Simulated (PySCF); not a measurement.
# CH7Ge2NSi: core binding energies at several levels of theory, part 2 of 2

PySCF 2.14.0. Atoms count from 0.

### 7 X-ray photoelectron lines: HF, X2C

The job: settings as JSON, then the geometry in Å.

```
{"job": {"kind": "xps", "xc": "HF"}, "charge": 0, "multiplicity": 1}
N      1.308496     3.026927    -0.199093
C      1.607507     1.910034    -0.293547
Ge     1.991544     0.021268    -0.422653
Ge     0.015610    -1.094025     0.434152
Si    -1.869514    -0.224435    -0.734581
H      3.279786    -0.207746     0.380248
H      2.234221    -0.249035    -1.914988
H      0.184887    -2.608638     0.206428
H     -0.063962    -0.822195     1.947060
H     -1.705367    -0.537269    -2.186485
H     -1.917893     1.253992    -0.541933
H     -3.130250    -0.846799    -0.231405
```

Method: delta-SCF UKS HF, pcX-2 on the ionised atom, pcseg-1 elsewhere, spin-free X2C.

The program printed:

```text
ground state, core basis on atom 0 (N), 166 functions
  cycle   1  E = -4570.44744335  |g| = 5.02e-01
  cycle   2  E = -4570.50606385  |g| = 4.28e-01
  cycle   3  E = -4570.54552809  |g| = 6.99e-02
  cycle   4  E = -4570.54798904  |g| = 1.71e-02
  cycle   5  E = -4570.54813512  |g| = 4.32e-03
  cycle   6  E = -4570.54814480  |g| = 1.57e-03
  cycle   7  E = -4570.54814568  |g| = 3.27e-04
  E(ground) = -4570.54814568 Eh
hole in N 1s of atom 0
  cycle   1  E = -4554.96346589  |g| = 1.82e+00
  cycle   2  E = -4555.22862076  |g| = 1.24e+00
  cycle   3  E = -4555.65214297  |g| = 2.19e-01
  cycle   4  E = -4555.67071523  |g| = 5.81e-02
  cycle   5  E = -4555.67302402  |g| = 2.69e-02
  cycle   6  E = -4555.67509242  |g| = 2.11e-02
  cycle   7  E = -4555.67752095  |g| = 1.52e-02
  cycle   8  E = -4555.67907044  |g| = 6.38e-03
  cycle   9  E = -4555.67911469  |g| = 1.26e-03
  cycle  10  E = -4555.67911820  |g| = 4.19e-04
  E(ion) = -4555.67911820 Eh   <S^2> = 0.9817   hole on atom = 1.000   binding energy = 404.607 eV
ground state, core basis on atom 1 (C), 166 functions
  cycle   1  E = -4570.54271169  |g| = 3.43e-02
  cycle   2  E = -4570.54281686  |g| = 2.00e-02
  cycle   3  E = -4570.54289302  |g| = 6.79e-03
  cycle   4  E = -4570.54290300  |g| = 2.89e-04
  E(ground) = -4570.54290300 Eh
hole in C 1s of atom 1
  cycle   1  E = -4559.28008364  |g| = 1.49e+00
  cycle   2  E = -4559.46926134  |g| = 1.01e+00
  cycle   3  E = -4559.78711348  |g| = 3.08e-01
  cycle   4  E = -4559.82381957  |g| = 5.85e-02
  cycle   5  E = -4559.82651222  |g| = 2.89e-02
  cycle   6  E = -4559.82888696  |g| = 2.78e-02
  cycle   7  E = -4559.83108478  |g| = 2.76e-02
  cycle   8  E = -4559.83671164  |g| = 2.55e-02
  cycle   9  E = -4559.81542924  |g| = 1.09e-01
  cycle  10  E = -4559.84308540  |g| = 1.38e-02
  cycle  11  E = -4559.84436827  |g| = 6.59e-03
  cycle  12  E = -4559.84445944  |g| = 3.45e-03
  cycle  13  E = -4559.84450298  |g| = 1.01e-03
  cycle  14  E = -4559.84450809  |g| = 1.09e-04
  E(ion) = -4559.84450809 Eh   <S^2> = 1.3420   hole on atom = 1.000   binding energy = 291.118 eV
ground state, core basis on atom 4 (Si), 177 functions
  cycle   1  E = -4570.59950694  |g| = 7.28e-02
  cycle   2  E = -4570.59968778  |g| = 9.49e-03
  cycle   3  E = -4570.59969771  |g| = 6.88e-03
  cycle   4  E = -4570.59970815  |g| = 1.32e-03
  cycle   5  E = -4570.59970870  |g| = 2.98e-04
  E(ground) = -4570.59970870 Eh
hole in Si 1s of atom 4
  cycle   1  E = -4501.64077216  |g| = 4.32e+00
  cycle   2  E = -4502.59849971  |g| = 1.02e+00
  cycle   3  E = -4502.70508787  |g| = 8.28e-02
  cycle   4  E = -4502.70713764  |g| = 1.63e-02
  cycle   5  E = -4502.70728910  |g| = 7.41e-03
  cycle   6  E = -4502.70733212  |g| = 4.04e-03
  cycle   7  E = -4502.70735301  |g| = 1.84e-03
  cycle   8  E = -4502.70736373  |g| = 8.31e-04
  cycle   9  E = -4502.70736620  |g| = 3.07e-04
  E(ion) = -4502.70736620 Eh   <S^2> = 0.7554   hole on atom = 1.000   binding energy = 1847.445 eV
hole in Si 2p of atom 4
  cycle   1  E = -4566.35189080  |g| = 1.20e+00
  cycle   2  E = -4566.65170471  |g| = 4.06e-01
  cycle   3  E = -4566.68433156  |g| = 2.84e-02
  cycle   4  E = -4566.68498712  |g| = 1.33e-02
  cycle   5  E = -4566.68514877  |g| = 7.88e-03
  cycle   6  E = -4566.68522820  |g| = 4.26e-03
  cycle   7  E = -4566.68526988  |g| = 1.82e-03
  cycle   8  E = -4566.68528132  |g| = 6.74e-04
  cycle   9  E = -4566.68528266  |g| = 2.53e-04
  E(ion) = -4566.68528266 Eh   <S^2> = 0.7649   hole on atom = 1.002   binding energy = 106.517 eV
  2p3/2 = 106.310 eV   2p1/2 = 106.904 eV
```

Run time: 47 s. Hardware: 1 thread of AMD EPYC 7R43, shared host; peak memory 0.7 GiB.

The holes in one table. −ε is the ground-state orbital energy:

| hole | stands for | environment | ΔSCF (eV; 2p as the shell's mean) | −ε (eV) | ⟨S²⟩ |
| --- | --- | --- | --- | --- | --- |
| N1s on N0 | N0 | nitrile nitrogen | 404.61 (doubtful) | 424.1 | 0.982 |
| C1s on C1 | C1 | nitrile carbon | 291.12 (doubtful) | 306.5 | 1.342 |
| Si1s on Si4 | Si4 | silicon bonded to Ge, 3 H | 1847.44 | 1876.5 | 0.755 |
| Si2p on Si4 | Si4 | silicon bonded to Ge, 3 H | 106.51 | 115.6 | 0.765 |

Doubtful: the ion did not converge, its hole moved, or its ⟨S²⟩ is well above 0.75.

With the spin-orbit splitting: Si4 2p3/2 106.31, 2p1/2 106.90 eV. The table gives each 2p level as the mean over the whole 2p shell (two parts 2p3/2, one part 2p1/2), which differs a little from the single hole in the log.

### 8 Core holes by ΔSCF: SCAN, X2C

The job, as its differences from that of step 7:

```diff
@@ -1,2 +1,2 @@
-{"job": {"kind": "xps", "xc": "HF"}, "charge": 0, "multiplicity": 1}
+{"job": {"kind": "xps", "basis": "pcX-1"}, "charge": 0, "multiplicity": 1}
 N      1.308496     3.026927    -0.199093
```

Level: delta-SCF UKS SCAN, pcX-1 on the ionised atom, pcseg-1 elsewhere, spin-free X2C.

The program printed:

```text
ground state, core basis on atom 0 (N), 145 functions
  cycle   1  E = -4574.94808614  |g| = 3.78e-01
  cycle   2  E = -4574.76362887  |g| = 9.35e-01
  cycle   3  E = -4574.97719218  |g| = 1.89e-01
  cycle   4  E = -4574.98521374  |g| = 3.53e-02
  cycle   5  E = -4574.98559704  |g| = 7.87e-03
  cycle   6  E = -4574.98562764  |g| = 2.63e-03
  cycle   7  E = -4574.98562651  |g| = 6.41e-04
  cycle   8  E = -4574.98562767  |g| = 1.51e-04
  E(ground) = -4575.28101318 Eh
hole in N 1s of atom 0
  cycle   1  E = -4559.40167103  |g| = 1.84e+00
  cycle   2  E = -4555.46415307  |g| = 2.68e+00
  cycle   3  E = -4559.40719208  |g| = 9.39e-01
  cycle   4  E = -4559.84828040  |g| = 7.94e-01
  cycle   5  E = -4560.06159056  |g| = 3.24e-01
  cycle   6  E = -4560.10372644  |g| = 6.96e-02
  cycle   7  E = -4560.10725458  |g| = 1.98e-02
  cycle   8  E = -4560.10765905  |g| = 8.04e-03
  cycle   9  E = -4560.10776280  |g| = 5.16e-03
  cycle  10  E = -4560.10780561  |g| = 2.77e-03
  cycle  11  E = -4560.10781548  |g| = 9.39e-04
  cycle  12  E = -4560.10781656  |g| = 2.82e-04
  E(ion) = -4560.40380441 Eh   <S^2> = 0.8141   hole on atom = 1.000   binding energy = 404.829 eV
ground state, core basis on atom 1 (C), 145 functions
  cycle   1  E = -4574.98101494  |g| = 7.81e-02
  cycle   2  E = -4574.96931406  |g| = 2.38e-01
  cycle   3  E = -4574.98227195  |g| = 1.09e-02
  cycle   4  E = -4574.98230699  |g| = 4.42e-03
  cycle   5  E = -4574.98230985  |g| = 7.19e-04
  cycle   6  E = -4574.98230620  |g| = 1.93e-04
  E(ground) = -4575.28095087 Eh
hole in C 1s of atom 1
  cycle   1  E = -4563.71268549  |g| = 1.50e+00
  cycle   2  E = -4557.98831956  |g| = 2.65e+00
  cycle   3  E = -4559.79341554  |g| = 1.76e+00
  cycle   4  E = -4563.89978516  |g| = 9.15e-01
  cycle   5  E = -4563.68813722  |g| = 7.37e-01
  cycle   6  E = -4564.25143202  |g| = 1.47e-01
  cycle   7  E = -4564.26284371  |g| = 1.00e-01
  cycle   8  E = -4564.26903980  |g| = 3.43e-02
  cycle   9  E = -4564.26988373  |g| = 1.09e-02
  cycle  10  E = -4564.27005275  |g| = 4.99e-03
  cycle  11  E = -4564.27012079  |g| = 3.68e-03
  cycle  12  E = -4564.27015539  |g| = 1.52e-03
  cycle  13  E = -4564.27016334  |g| = 4.50e-04
  E(ion) = -4564.56751849 Eh   <S^2> = 0.8218   hole on atom = 1.000   binding energy = 291.527 eV
ground state, core basis on atom 4 (Si), 157 functions
  cycle   1  E = -4575.07935026  |g| = 1.87e-01
  cycle   2  E = -4575.07511095  |g| = 1.47e-01
  cycle   3  E = -4575.06938261  |g| = 2.14e-01
  cycle   4  E = -4575.08000766  |g| = 1.50e-02
  cycle   5  E = -4575.08006093  |g| = 4.11e-03
  cycle   6  E = -4575.08006821  |g| = 4.50e-04
  E(ground) = -4575.33489614 Eh
hole in Si 1s of atom 4
  cycle   1  E = -4506.13819347  |g| = 4.35e+00
  cycle   2  E = -4506.27224282  |g| = 2.07e+00
  cycle   3  E = -4506.85049363  |g| = 6.96e-01
  cycle   4  E = -4507.15173243  |g| = 2.86e-01
  cycle   5  E = -4507.18412247  |g| = 2.31e-01
  cycle   6  E = -4507.20712436  |g| = 6.55e-02
  cycle   7  E = -4507.20923536  |g| = 1.65e-02
  cycle   8  E = -4507.20941811  |g| = 3.49e-03
  cycle   9  E = -4507.20942616  |g| = 1.27e-03
  cycle  10  E = -4507.20942799  |g| = 2.50e-04
  E(ion) = -4507.47272003 Eh   <S^2> = 0.7524   hole on atom = 1.000   binding energy = 1846.624 eV
hole in Si 2p of atom 4
  cycle   1  E = -4570.79335513  |g| = 1.23e+00
  cycle   2  E = -4570.64756269  |g| = 1.07e+00
  cycle   3  E = -4571.08656539  |g| = 2.24e-01
  cycle   4  E = -4571.12081996  |g| = 1.17e-01
  cycle   5  E = -4571.12195012  |g| = 1.18e-01
  cycle   6  E = -4571.12861874  |g| = 1.36e-02
  cycle   7  E = -4571.12872925  |g| = 3.33e-03
  cycle   8  E = -4571.12873287  |g| = 1.01e-03
  cycle   9  E = -4571.12873209  |g| = 2.42e-04
  E(ion) = -4571.39527455 Eh   <S^2> = 0.7527   hole on atom = 1.002   binding energy = 107.203 eV
  2p3/2 = 106.983 eV   2p1/2 = 107.603 eV
```

Wall time 28 s (1 thread of AMD EPYC 7R43, shared host); peak memory 0.53 GiB.

Binding energies by hole, beside the orbital energy of the ground state; the difference holds orbital relaxation and, for a density functional, its self-interaction error:

```csv
hole,stands for,environment,ΔSCF (eV; 2p as the shell's mean),−ε (eV),⟨S²⟩
N1s on N0,N0,nitrile nitrogen,404.83,385.9,0.814
C1s on C1,C1,nitrile carbon,291.53,274.3,0.822
Si1s on Si4,Si4,"silicon bonded to Ge, 3 H",1846.62,1793.8,0.752
Si2p on Si4,Si4,"silicon bonded to Ge, 3 H",107.19,96.7,0.753
```

With the spin-orbit splitting: Si4 2p3/2 106.98, 2p1/2 107.60 eV. The table gives each 2p level as the mean over the whole 2p shell (two parts 2p3/2, one part 2p1/2), which differs a little from the single hole in the log.

### 9 X-ray photoelectron lines: SCAN, X2C

The job, as its differences from that of step 8:

```diff
@@ -1,2 +1,2 @@
-{"job": {"kind": "xps", "basis": "pcX-1"}, "charge": 0, "multiplicity": 1}
+{"job": {"kind": "xps", "basis": "def2-TZVP"}, "charge": 0, "multiplicity": 1}
 N      1.308496     3.026927    -0.199093
```

With the program's defaults for keys left out, this is: delta-SCF UKS SCAN, def2-TZVP on the ionised atom, pcseg-1 elsewhere, spin-free X2C.

The program printed:

```text
ground state, core basis on atom 0 (N), 152 functions
  cycle   1  E = -4574.97472058  |g| = 3.98e-01
  cycle   2  E = -4574.76820137  |g| = 9.84e-01
  cycle   3  E = -4575.00591282  |g| = 2.02e-01
  cycle   4  E = -4575.01525540  |g| = 3.55e-02
  cycle   5  E = -4575.01565440  |g| = 8.07e-03
  cycle   6  E = -4575.01567920  |g| = 2.19e-03
  cycle   7  E = -4575.01568506  |g| = 5.75e-04
  cycle   8  E = -4575.01568359  |g| = 1.75e-04
  E(ground) = -4575.31171221 Eh
hole in N 1s of atom 0
  cycle   1  E = -4559.42679360  |g| = 1.79e+00
  cycle   2  E = -4555.47109727  |g| = 2.51e+00
  cycle   3  E = -4559.31946354  |g| = 1.00e+00
  cycle   4  E = -4559.91452290  |g| = 6.97e-01
  cycle   5  E = -4560.05939299  |g| = 3.72e-01
  cycle   6  E = -4560.11366756  |g| = 7.61e-02
  cycle   7  E = -4560.11807472  |g| = 2.35e-02
  cycle   8  E = -4560.11863317  |g| = 8.52e-03
  cycle   9  E = -4560.11877243  |g| = 5.66e-03
  cycle  10  E = -4560.11882562  |g| = 3.23e-03
  cycle  11  E = -4560.11884571  |g| = 1.14e-03
  cycle  12  E = -4560.11884450  |g| = 4.55e-04
  E(ion) = -4560.41501158 Eh   <S^2> = 0.8141   hole on atom = 1.000   binding energy = 405.360 eV
ground state, core basis on atom 1 (C), 152 functions
  cycle   1  E = -4575.00726519  |g| = 2.81e-02
  cycle   2  E = -4575.00593404  |g| = 8.11e-02
  cycle   3  E = -4575.00742509  |g| = 7.06e-03
  cycle   4  E = -4575.00743554  |g| = 1.45e-03
  cycle   5  E = -4575.00743365  |g| = 2.64e-04
  E(ground) = -4575.30667338 Eh
hole in C 1s of atom 1
  cycle   1  E = -4563.73628089  |g| = 1.46e+00
  cycle   2  E = -4558.07346482  |g| = 2.48e+00
  cycle   3  E = -4559.11690759  |g| = 2.05e+00
  cycle   4  E = -4564.10949929  |g| = 5.61e-01
  cycle   5  E = -4564.10483246  |g| = 6.17e-01
  cycle   6  E = -4564.27743246  |g| = 5.27e-02
  cycle   7  E = -4564.27906618  |g| = 2.52e-02
  cycle   8  E = -4564.27962865  |g| = 9.14e-03
  cycle   9  E = -4564.27976089  |g| = 4.73e-03
  cycle  10  E = -4564.27981894  |g| = 3.14e-03
  cycle  11  E = -4564.27985316  |g| = 1.44e-03
  cycle  12  E = -4564.27985940  |g| = 4.92e-04
  E(ion) = -4564.57748519 Eh   <S^2> = 0.8146   hole on atom = 1.000   binding energy = 291.956 eV
ground state, core basis on atom 4 (Si), 154 functions
  cycle   1  E = -4575.02527640  |g| = 4.74e-02
  cycle   2  E = -4575.02425860  |g| = 7.52e-02
  cycle   3  E = -4575.02511371  |g| = 4.12e-02
  cycle   4  E = -4575.02549172  |g| = 2.40e-03
  cycle   5  E = -4575.02549604  |g| = 5.78e-04
  cycle   6  E = -4575.02549140  |g| = 1.33e-04
  E(ground) = -4575.28118782 Eh
hole in Si 1s of atom 4
  cycle   1  E = -4506.06300621  |g| = 2.95e+00
  cycle   2  E = -4506.00583727  |g| = 1.72e+00
  cycle   3  E = -4506.67142100  |g| = 6.26e-01
  cycle   4  E = -4506.98451633  |g| = 2.16e-01
  cycle   5  E = -4506.98160206  |g| = 2.59e-01
  cycle   6  E = -4507.01337748  |g| = 3.41e-02
  cycle   7  E = -4507.01403062  |g| = 9.72e-03
  cycle   8  E = -4507.01408768  |g| = 2.48e-03
  cycle   9  E = -4507.01409460  |g| = 8.31e-04
  cycle  10  E = -4507.01409479  |g| = 2.97e-04
  E(ion) = -4507.27786406 Eh   <S^2> = 0.7523   hole on atom = 1.000   binding energy = 1850.465 eV
hole in Si 2p of atom 4
  cycle   1  E = -4570.73651655  |g| = 1.18e+00
  cycle   2  E = -4570.52589444  |g| = 1.03e+00
  cycle   3  E = -4571.00613978  |g| = 2.63e-01
  cycle   4  E = -4571.06020762  |g| = 1.10e-01
  cycle   5  E = -4571.05928042  |g| = 1.26e-01
  cycle   6  E = -4571.06689118  |g| = 1.69e-02
  cycle   7  E = -4571.06706733  |g| = 2.59e-03
  cycle   8  E = -4571.06706691  |g| = 1.04e-03
  cycle   9  E = -4571.06706756  |g| = 2.53e-04
  E(ion) = -4571.33550311 Eh   <S^2> = 0.7526   hole on atom = 1.003   binding energy = 107.368 eV
  2p3/2 = 107.154 eV   2p1/2 = 107.764 eV
```

It took 30 s on 1 thread of AMD EPYC 7R43, shared host; peak memory 0.49 GiB.

The holes in one table. −ε is the ground-state orbital energy:

| hole | stands for | environment | ΔSCF (eV; 2p as the shell's mean) | −ε (eV) | ⟨S²⟩ |
| --- | --- | --- | --- | --- | --- |
| N1s on N0 | N0 | nitrile nitrogen | 405.36 | 386.0 | 0.814 |
| C1s on C1 | C1 | nitrile carbon | 291.96 | 274.3 | 0.815 |
| Si1s on Si4 | Si4 | silicon bonded to Ge, 3 H | 1850.46 | 1794.8 | 0.752 |
| Si2p on Si4 | Si4 | silicon bonded to Ge, 3 H | 107.36 | 96.8 | 0.753 |

With the spin-orbit splitting: Si4 2p3/2 107.15, 2p1/2 107.76 eV. The table gives each 2p level as the mean over the whole 2p shell (two parts 2p3/2, one part 2p1/2), which differs a little from the single hole in the log.

### 10 Core-electron binding energies: SCAN, non-relativistic

The job, as its differences from that of step 9:

```diff
@@ -1,2 +1,2 @@
-{"job": {"kind": "xps", "basis": "def2-TZVP"}, "charge": 0, "multiplicity": 1}
+{"job": {"kind": "xps", "x2c": false}, "charge": 0, "multiplicity": 1}
 N      1.308496     3.026927    -0.199093
```

With the program's defaults for keys left out, this is: delta-SCF UKS SCAN, pcX-2 on the ionised atom, pcseg-1 elsewhere, non-relativistic.

The program printed:

```text
ground state, core basis on atom 0 (N), 166 functions
  cycle   1  E = -4539.91987832  |g| = 4.50e-01
  cycle   2  E = -4539.69646416  |g| = 1.03e+00
  cycle   3  E = -4539.95328030  |g| = 2.66e-01
  cycle   4  E = -4539.96884229  |g| = 4.34e-02
  cycle   5  E = -4539.96942091  |g| = 1.15e-02
  cycle   6  E = -4539.96946404  |g| = 3.41e-03
  cycle   7  E = -4539.96946984  |g| = 1.17e-03
  cycle   8  E = -4539.96947165  |g| = 2.74e-04
  E(ground) = -4540.26171688 Eh
hole in N 1s of atom 0
  cycle   1  E = -4524.38598291  |g| = 1.84e+00
  cycle   2  E = -4520.37387887  |g| = 2.72e+00
  cycle   3  E = -4524.41293768  |g| = 9.33e-01
  cycle   4  E = -4524.83442515  |g| = 8.06e-01
  cycle   5  E = -4525.05516654  |g| = 3.22e-01
  cycle   6  E = -4525.09642273  |g| = 6.83e-02
  cycle   7  E = -4525.09974036  |g| = 2.14e-02
  cycle   8  E = -4525.10019445  |g| = 8.54e-03
  cycle   9  E = -4525.10030015  |g| = 5.37e-03
  cycle  10  E = -4525.10035160  |g| = 2.86e-03
  cycle  11  E = -4525.10036355  |g| = 1.05e-03
  cycle  12  E = -4525.10036725  |g| = 2.97e-04
  E(ion) = -4525.39284023 Eh   <S^2> = 0.8175   hole on atom = 1.000   binding energy = 404.603 eV
ground state, core basis on atom 1 (C), 166 functions
  cycle   1  E = -4539.96091361  |g| = 4.19e-02
  cycle   2  E = -4539.96039062  |g| = 5.19e-02
  cycle   3  E = -4539.96061467  |g| = 4.07e-02
  cycle   4  E = -4539.96099241  |g| = 4.37e-03
  cycle   5  E = -4539.96099578  |g| = 3.98e-04
  E(ground) = -4540.25642576 Eh
hole in C 1s of atom 1
  cycle   1  E = -4528.69250172  |g| = 1.50e+00
  cycle   2  E = -4522.96861675  |g| = 2.67e+00
  cycle   3  E = -4524.84943302  |g| = 1.74e+00
  cycle   4  E = -4528.85900885  |g| = 9.46e-01
  cycle   5  E = -4528.57814423  |g| = 8.16e-01
  cycle   6  E = -4529.23877410  |g| = 1.35e-01
  cycle   7  E = -4529.24707177  |g| = 9.25e-02
  cycle   8  E = -4529.25257347  |g| = 2.83e-02
  cycle   9  E = -4529.25315979  |g| = 9.27e-03
  cycle  10  E = -4529.25329701  |g| = 5.03e-03
  cycle  11  E = -4529.25336871  |g| = 3.44e-03
  cycle  12  E = -4529.25340145  |g| = 1.44e-03
  cycle  13  E = -4529.25340402  |g| = 4.95e-04
  E(ion) = -4529.54737736 Eh   <S^2> = 0.8243   hole on atom = 1.000   binding energy = 291.408 eV
ground state, core basis on atom 4 (Si), 177 functions
  cycle   1  E = -4539.98985661  |g| = 2.68e-02
  cycle   2  E = -4539.98935648  |g| = 5.01e-02
  cycle   3  E = -4539.98987267  |g| = 1.70e-02
  cycle   4  E = -4539.98993486  |g| = 2.64e-03
  cycle   5  E = -4539.98993754  |g| = 3.28e-04
  E(ground) = -4540.24283480 Eh
hole in Si 1s of atom 4
  cycle   1  E = -4471.21596675  |g| = 4.32e+00
  cycle   2  E = -4471.23197789  |g| = 2.13e+00
  cycle   3  E = -4471.85386761  |g| = 7.51e-01
  cycle   4  E = -4472.21795078  |g| = 3.09e-01
  cycle   5  E = -4472.24990357  |g| = 2.59e-01
  cycle   6  E = -4472.27888167  |g| = 7.48e-02
  cycle   7  E = -4472.28147616  |g| = 2.01e-02
  cycle   8  E = -4472.28174621  |g| = 4.30e-03
  cycle   9  E = -4472.28175925  |g| = 1.51e-03
  cycle  10  E = -4472.28176023  |g| = 3.45e-04
  E(ion) = -4472.54158856 Eh   <S^2> = 0.7525   hole on atom = 1.000   binding energy = 1842.245 eV
hole in Si 2p of atom 4
  cycle   1  E = -4535.70550446  |g| = 1.22e+00
  cycle   2  E = -4535.51271050  |g| = 1.11e+00
  cycle   3  E = -4535.99261669  |g| = 2.43e-01
  cycle   4  E = -4536.03325803  |g| = 1.18e-01
  cycle   5  E = -4536.03365798  |g| = 1.25e-01
  cycle   6  E = -4536.04107474  |g| = 1.75e-02
  cycle   7  E = -4536.04124356  |g| = 4.57e-03
  cycle   8  E = -4536.04125545  |g| = 1.20e-03
  cycle   9  E = -4536.04125681  |g| = 2.98e-04
  E(ion) = -4536.30574288 Eh   <S^2> = 0.7528   hole on atom = 1.002   binding energy = 107.134 eV
  2p3/2 = 106.917 eV   2p1/2 = 107.533 eV
```

It took 35 s on 1 thread of AMD EPYC 7R43, shared host; peak memory 0.67 GiB.

The holes in one table. −ε is the ground-state orbital energy:

```csv
hole,stands for,environment,ΔSCF (eV; 2p as the shell's mean),−ε (eV),⟨S²⟩
N1s on N0,N0,nitrile nitrogen,404.60,385.9,0.817
C1s on C1,C1,nitrile carbon,291.41,274.3,0.824
Si1s on Si4,Si4,"silicon bonded to Ge, 3 H",1842.24,1789.6,0.753
Si2p on Si4,Si4,"silicon bonded to Ge, 3 H",107.12,96.7,0.753
```

With the spin-orbit splitting: Si4 2p3/2 106.92, 2p1/2 107.53 eV. The table gives each 2p level as the mean over the whole 2p shell (two parts 2p3/2, one part 2p1/2), which differs a little from the single hole in the log.

### 11 Summary of results

This closing draws on all 2 parts.

| quantity | value |
| --- | --- |
| point group | C1 |
| rotational constants (main isotopes) | 2.06, 0.99, 0.75 GHz |
| N1s binding energies, SCAN/pcX-2 | N0 404.79 eV |
| C1s binding energies, SCAN/pcX-2 | C1 291.49 eV |
| Si1s binding energies, SCAN/pcX-2 | Si4 1846.60 eV |
| Si2p binding energies, SCAN/pcX-2 | Si4 107.08 eV |
| N1s binding energies, B3LYP/pcX-2 | N0 404.86 eV |
| C1s binding energies, B3LYP/pcX-2 | C1 291.63 eV |
| Si1s binding energies, B3LYP/pcX-2 | Si4 1845.21 eV |
| Si2p binding energies, B3LYP/pcX-2 | Si4 107.02 eV |
| N1s binding energies, PBE0/pcX-2 | N0 404.36 eV |
| C1s binding energies, PBE0/pcX-2 | C1 291.09 eV |
| Si1s binding energies, PBE0/pcX-2 | Si4 1844.38 eV |
| Si2p binding energies, PBE0/pcX-2 | Si4 106.70 eV |
| N1s binding energies, PBE/pcX-2 | N0 403.90 eV |
| C1s binding energies, PBE/pcX-2 | C1 290.58 eV |
| Si1s binding energies, PBE/pcX-2 | Si4 1843.25 eV |
| Si2p binding energies, PBE/pcX-2 | Si4 106.37 eV |
| Si1s binding energies, HF/pcX-2 | Si4 1847.44 eV |
| Si2p binding energies, HF/pcX-2 | Si4 106.51 eV |
| N1s binding energies, SCAN/pcX-1 | N0 404.83 eV |
| C1s binding energies, SCAN/pcX-1 | C1 291.53 eV |
| Si1s binding energies, SCAN/pcX-1 | Si4 1846.62 eV |
| Si2p binding energies, SCAN/pcX-1 | Si4 107.19 eV |
| N1s binding energies, SCAN/def2-TZVP | N0 405.36 eV |
| C1s binding energies, SCAN/def2-TZVP | C1 291.96 eV |
| Si1s binding energies, SCAN/def2-TZVP | Si4 1850.46 eV |
| Si2p binding energies, SCAN/def2-TZVP | Si4 107.36 eV |
| N1s binding energies, SCAN/pcX-2, non-relativistic | N0 404.60 eV |
| C1s binding energies, SCAN/pcX-2, non-relativistic | C1 291.41 eV |
| Si1s binding energies, SCAN/pcX-2, non-relativistic | Si4 1842.24 eV |
| Si2p binding energies, SCAN/pcX-2, non-relativistic | Si4 107.12 eV |

**Reading.** Single values in the summary come from the first sound run of each kind (SCAN/pcX-2), which need not be the best level. The start of the PBE0/def2-SVP relaxation was shaken at random by about 0.01 Å, so part of the energy gained, and of the first lengths quoted, undoes that. Relaxing lowered the energy by 0.291 eV in 6 steps; the close pair that moved most is Ge2–Ge3, from 2.359 to 2.425 Å.
